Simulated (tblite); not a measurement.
**C2H6Br2Ge (SMILES [CH3][Ge]([CH3])([Br])[Br]), step by step**

We compute the energy (GFN2-xTB), then the energy (GFN2-xTB), then a single-point energy (GFN2-xTB) of C2H6Br2Ge. The setting varied is the electronic temperature. The job is set up through a Python script.

The calculation is run with tblite 0.8.0.

10 further runs of the same task are left out: 10 set aside as unsound or not needed.

## Step 1: Starting point

C2H6Br2Ge: 11 atoms, total charge 0, spin state singlet. As SMILES, `[CH3][Ge]([CH3])([Br])[Br]`. Geometry: a GFN2-xTB relaxation, a rough one for these elements and not checked as a minimum.

Bond lengths: Ge1–Br2 2.330 Å, Ge1–Br3 2.330 Å, Ge1–C4 1.997 Å, Ge1–C8 1.997 Å, C4–H5 1.086 Å, C4–H6 1.086 Å, C4–H7 1.089 Å, C8–H9 1.086 Å, C8–H10 1.086 Å, C8–H11 1.088 Å. Some angles: Br2–Ge1–Br3 107.5°, Br2–Ge1–C4 107.7°, Br2–Ge1–C8 107.6°, Br3–Ge1–C4 107.6°, Br3–Ge1–C8 107.7°, C4–Ge1–C8 118.3°, Ge1–C4–H5 109.9°, Ge1–C4–H6 109.9°, Ge1–C4–H7 110.1°, Ge1–C8–H9 109.9°.

## Step 2: The energy at GFN2-xTB (electronic temperature 50 K) (run 1)

input.xyz reads:

```xyz
11
start geometry
Ge     0.490310     0.003080     0.342760
Br     0.543980     0.012120     2.671730
Br     2.695500     0.004240    -0.410720
C     -0.352270     1.713170    -0.253420
H     -1.391560     1.743060     0.061470
H     -0.305710     1.790030    -1.336050
H      0.172730     2.561300     0.182350
C     -0.346400    -1.716580    -0.234010
H     -0.414270    -1.749630    -1.317770
H     -1.344010    -1.801530     0.187590
H      0.251710    -2.559260     0.106090
```

script.py reads:

```python
import json
import numpy as np
from tblite.interface import Calculator
from tblite.interface import symbols_to_numbers

symbols = list(map(str, np.loadtxt("input.xyz", skiprows=2, usecols=0, dtype=str, ndmin=1)))
numbers = np.array(symbols_to_numbers(symbols))
positions = np.loadtxt("input.xyz", skiprows=2, usecols=(1, 2, 3), ndmin=2) / 0.529177210903

calculator = Calculator("GFN2-xTB", numbers, positions, charge=0, uhf=0)
calculator.set("temperature", 50 * 3.166811563e-6)  # kB T in hartree
sp = calculator.singlepoint()

print(f"Energy: {sp.get('energy') * 27.211386:.8f} eV")
eps = np.atleast_2d(sp.get("orbital-energies")) * 27.211386
occ = np.atleast_2d(sp.get("orbital-occupations"))
filled = occ.sum(axis=0) if eps.shape[0] == 1 else occ[0]
homo = np.nonzero(filled > 0.5)[0].max()
print("  MO   occupation   energy/eV")
for i in range(max(0, homo - 4), min(eps.shape[1], homo + 5)):
    print(f"{i + 1:4d} {filled[i]:10.4f} {eps[0, i]:12.4f}")
mu = sp.get("dipole") * 2.541746
print(f"Dipole moment: {np.linalg.norm(mu):.4f} D, components " + " ".join(f"{c:.4f}" for c in mu))
q = sp.get("charges")
print("Charges:", " ".join(f"{s}{i + 1}={c:+.4f}" for i, (s, c) in enumerate(zip(symbols, q))))
out = {k: np.asarray(sp.get(k)).tolist() for k in ("energy", "gradient", "charges", "dipole", "orbital-energies", "orbital-occupations")}
out.update(symbols=symbols, positions=(positions * 0.529177210903).tolist())
json.dump(out, open("results.json", "w"))
```

On the command line:

```sh
python script.py
```

Standard output:

```text
------------------------------------------------------------
  cycle        total energy    energy error   density error
------------------------------------------------------------
      1     -17.41788366594  -1.7538341E+01   2.0142787E-01
      2     -17.15213648674   2.6574718E-01   1.9361880E-01
      3     -17.43083039682  -2.7869391E-01   8.7948765E-02
      4     -17.47403967878  -4.3209282E-02   7.2972041E-02
      5     -17.53262916246  -5.8589484E-02   3.3414911E-02
      6     -17.53287445845  -2.4529599E-04   1.1075592E-02
      7     -17.53325803667  -3.8357821E-04   7.1025041E-03
      8     -17.53333363047  -7.5593801E-05   4.1359521E-03
      9     -17.53340830336  -7.4672897E-05   1.6057347E-03
     10     -17.53342545817  -1.7154810E-05   6.0153420E-04
     11     -17.53342730493  -1.8467595E-06   2.5204005E-04
     12     -17.53342748316  -1.7822495E-07   8.9330779E-05
     13     -17.53342748637  -3.2130245E-09   3.0134216E-05
     14     -17.53342749161  -5.2335736E-09   1.2203174E-05
------------------------------------------------------------

 total:                                   0.022 sec
Energy: -477.10886338 eV
  MO   occupation   energy/eV
  12     2.0000     -12.5916
  13     2.0000     -11.7055
  14     2.0000     -11.6640
  15     2.0000     -11.5321
  16     2.0000     -11.5307
  17     0.0000      -6.5765
  18     0.0000      -4.0029
  19     0.0000      -3.3824
  20     0.0000      -2.3973
Dipole moment: 6.2472 D, components -5.1240 -0.0211 -3.5738
Charges: Ge1=+0.2959 Br2=-0.1908 Br3=-0.1913 C4=-0.1418 H5=+0.0574 H6=+0.0584 H7=+0.0692 C8=-0.1419 H9=+0.0572 H10=+0.0583 H11=+0.0693
```

Run time: 0.39 s. Hardware: 1 thread of Intel Xeon at 2.50GHz (Skylake/Cascade Lake), shared host.

## Step 3: A single-point energy at GFN2-xTB (run 2)

Changes to input.xyz since step 2:

```diff
@@ -1,3 +1,3 @@
 11
-start geometry
+GeBr2Me2
 Ge     0.490310     0.003080     0.342760
```

script.py reads:

```python
import json
import numpy as np
from tblite.interface import Calculator
from tblite.interface import symbols_to_numbers

symbols = list(map(str, np.loadtxt("input.xyz", skiprows=2, usecols=0, dtype=str, ndmin=1)))
numbers = np.array(symbols_to_numbers(symbols))
positions = np.loadtxt("input.xyz", skiprows=2, usecols=(1, 2, 3), ndmin=2) / 0.529177210903

calc = Calculator("GFN2-xTB", numbers, positions, charge=0, uhf=0)
calc.set("temperature", 300 * 3.166811563e-6)  # kB T in hartree
res = calc.singlepoint()

print(f"total energy: {res.get('energy') * 627.5095:.8f} kcal/mol")
eps = np.atleast_2d(res.get("orbital-energies")) * 27.211386
occ = np.atleast_2d(res.get("orbital-occupations"))
filled = occ.sum(axis=0) if eps.shape[0] == 1 else occ[0]
homo = np.nonzero(filled > 0.5)[0].max()
print(f"HOMO {eps[0, homo]:.4f} eV")
if homo + 1 < eps.shape[1]:
    print(f"LUMO {eps[0, homo + 1]:.4f} eV, gap {eps[0, homo + 1] - eps[0, homo]:.4f} eV")
mu = res.get("dipole") * 2.541746
print(f"Dipole moment: {np.linalg.norm(mu):.4f} D, components " + " ".join(f"{c:.4f}" for c in mu))
q = res.get("charges")
print("Charges:", " ".join(f"{s}{i + 1}={c:+.4f}" for i, (s, c) in enumerate(zip(symbols, q))))
out = {k: np.asarray(res.get(k)).tolist() for k in ("energy", "gradient", "charges", "dipole", "orbital-energies", "orbital-occupations")}
out.update(symbols=symbols, positions=(positions * 0.529177210903).tolist())
json.dump(out, open("results.json", "w"))
```

On the command line:

```sh
python script.py
```

Standard output:

```text
------------------------------------------------------------
  cycle        total energy    energy error   density error
------------------------------------------------------------
      1     -17.41788366594  -1.7538341E+01   2.0142787E-01
      2     -17.15213648674   2.6574718E-01   1.9361880E-01
      3     -17.43083039682  -2.7869391E-01   8.7948765E-02
      4     -17.47403967878  -4.3209282E-02   7.2972041E-02
      5     -17.53262916246  -5.8589484E-02   3.3414911E-02
      6     -17.53287445845  -2.4529599E-04   1.1075592E-02
      7     -17.53325803667  -3.8357821E-04   7.1025041E-03
      8     -17.53333363047  -7.5593801E-05   4.1359521E-03
      9     -17.53340830336  -7.4672897E-05   1.6057347E-03
     10     -17.53342545817  -1.7154810E-05   6.0153420E-04
     11     -17.53342730493  -1.8467595E-06   2.5204005E-04
     12     -17.53342748316  -1.7822495E-07   8.9330779E-05
     13     -17.53342748637  -3.2130245E-09   3.0134216E-05
     14     -17.53342749161  -5.2335736E-09   1.2203174E-05
------------------------------------------------------------

 total:                                   0.019 sec
total energy: -11002.39231854 kcal/mol
HOMO -11.5307 eV
LUMO -6.5765 eV, gap 4.9542 eV
Dipole moment: 6.2472 D, components -5.1240 -0.0211 -3.5738
Charges: Ge1=+0.2959 Br2=-0.1908 Br3=-0.1913 C4=-0.1418 H5=+0.0574 H6=+0.0584 H7=+0.0692 C8=-0.1419 H9=+0.0572 H10=+0.0583 H11=+0.0693
```

Wall time 0.35 s (1 thread of Intel Xeon at 2.50GHz (Skylake/Cascade Lake), shared host).

## Step 4: A single-point energy at GFN2-xTB (electronic temperature 1000 K) (run 3)

molecule.xyz reads:

```xyz
11
start geometry
Ge     0.490310     0.003080     0.342760
Br     0.543980     0.012120     2.671730
Br     2.695500     0.004240    -0.410720
C     -0.352270     1.713170    -0.253420
H     -1.391560     1.743060     0.061470
H     -0.305710     1.790030    -1.336050
H      0.172730     2.561300     0.182350
C     -0.346400    -1.716580    -0.234010
H     -0.414270    -1.749630    -1.317770
H     -1.344010    -1.801530     0.187590
H      0.251710    -2.559260     0.106090
```

job.py reads:

```python
import json
import numpy as np
from tblite.interface import Calculator
from tblite.interface import symbols_to_numbers

symbols = list(map(str, np.loadtxt("molecule.xyz", skiprows=2, usecols=0, dtype=str, ndmin=1)))
numbers = np.array(symbols_to_numbers(symbols))
positions = np.loadtxt("molecule.xyz", skiprows=2, usecols=(1, 2, 3), ndmin=2) / 0.529177210903

calc = Calculator("GFN2-xTB", numbers, positions, charge=0, uhf=0)
calc.set("temperature", 1000 * 3.166811563e-6)  # kB T in hartree
wfn = calc.singlepoint()

print(f"Energy: {wfn.get('energy') * 27.211386:.8f} eV")
eps = np.atleast_2d(wfn.get("orbital-energies")) * 27.211386
occ = np.atleast_2d(wfn.get("orbital-occupations"))
filled = occ.sum(axis=0) if eps.shape[0] == 1 else occ[0]
homo = np.nonzero(filled > 0.5)[0].max()
print("  MO   occupation   energy/eV")
for i in range(max(0, homo - 4), min(eps.shape[1], homo + 5)):
    print(f"{i + 1:4d} {filled[i]:10.4f} {eps[0, i]:12.4f}")
mu = wfn.get("dipole") * 2.541746
print(f"|mu|: {np.linalg.norm(mu):.4f} D, components " + " ".join(f"{c:.4f}" for c in mu))
q = wfn.get("charges")
print("Charges:", " ".join(f"{s}{i + 1}={c:+.4f}" for i, (s, c) in enumerate(zip(symbols, q))))
out = {k: np.asarray(wfn.get(k)).tolist() for k in ("energy", "gradient", "charges", "dipole", "orbital-energies", "orbital-occupations")}
out.update(symbols=symbols, positions=(positions * 0.529177210903).tolist())
json.dump(out, open("results.json", "w"))
```

On the command line:

```sh
python job.py
```

Standard output:

```text
------------------------------------------------------------
  cycle        total energy    energy error   density error
------------------------------------------------------------
      1     -17.41788366594  -1.7538341E+01   2.0142787E-01
      2     -17.15213648674   2.6574718E-01   1.9361880E-01
      3     -17.43083039682  -2.7869391E-01   8.7948765E-02
      4     -17.47403967878  -4.3209282E-02   7.2972041E-02
      5     -17.53262916246  -5.8589484E-02   3.3414911E-02
      6     -17.53287445845  -2.4529599E-04   1.1075592E-02
      7     -17.53325803667  -3.8357821E-04   7.1025041E-03
      8     -17.53333363047  -7.5593801E-05   4.1359521E-03
      9     -17.53340830336  -7.4672897E-05   1.6057347E-03
     10     -17.53342545817  -1.7154810E-05   6.0153420E-04
     11     -17.53342730493  -1.8467595E-06   2.5204005E-04
     12     -17.53342748316  -1.7822498E-07   8.9330779E-05
     13     -17.53342748637  -3.2130103E-09   3.0134216E-05
     14     -17.53342749161  -5.2335594E-09   1.2203174E-05
------------------------------------------------------------

 total:                                   0.017 sec
Energy: -477.10886338 eV
  MO   occupation   energy/eV
  12     2.0000     -12.5916
  13     2.0000     -11.7055
  14     2.0000     -11.6640
  15     2.0000     -11.5321
  16     2.0000     -11.5307
  17     0.0000      -6.5765
  18     0.0000      -4.0029
  19     0.0000      -3.3824
  20     0.0000      -2.3973
|mu|: 6.2472 D, components -5.1240 -0.0211 -3.5738
Charges: Ge1=+0.2959 Br2=-0.1908 Br3=-0.1913 C4=-0.1418 H5=+0.0574 H6=+0.0584 H7=+0.0692 C8=-0.1419 H9=+0.0572 H10=+0.0583 H11=+0.0693
```

Wall time 0.33 s (1 thread of Intel Xeon at 2.50GHz (Skylake/Cascade Lake), shared host).

## Step 5: Summary of results

```
                                 quantity         value
            run 1, GFN2-xTB: total energy  -17.53343 Eh
           run 1, GFN2-xTB: dipole moment        6.25 D
             run 1, GFN2-xTB: HOMO energy     -11.53 eV
             run 1, GFN2-xTB: LUMO energy      -6.58 eV
           run 1, GFN2-xTB: HOMO–LUMO gap       4.95 eV
run 1, GFN2-xTB: largest force on an atom    0.019 eV/Å
```

What this shows: Mulliken charges (run 1, GFN2-xTB) run from -0.19 on Br3 to +0.30 on Ge1. Mulliken charges (run 2, GFN2-xTB) run from -0.19 on Br3 to +0.30 on Ge1. Mulliken charges (run 3, GFN2-xTB) run from -0.19 on Br3 to +0.30 on Ge1.
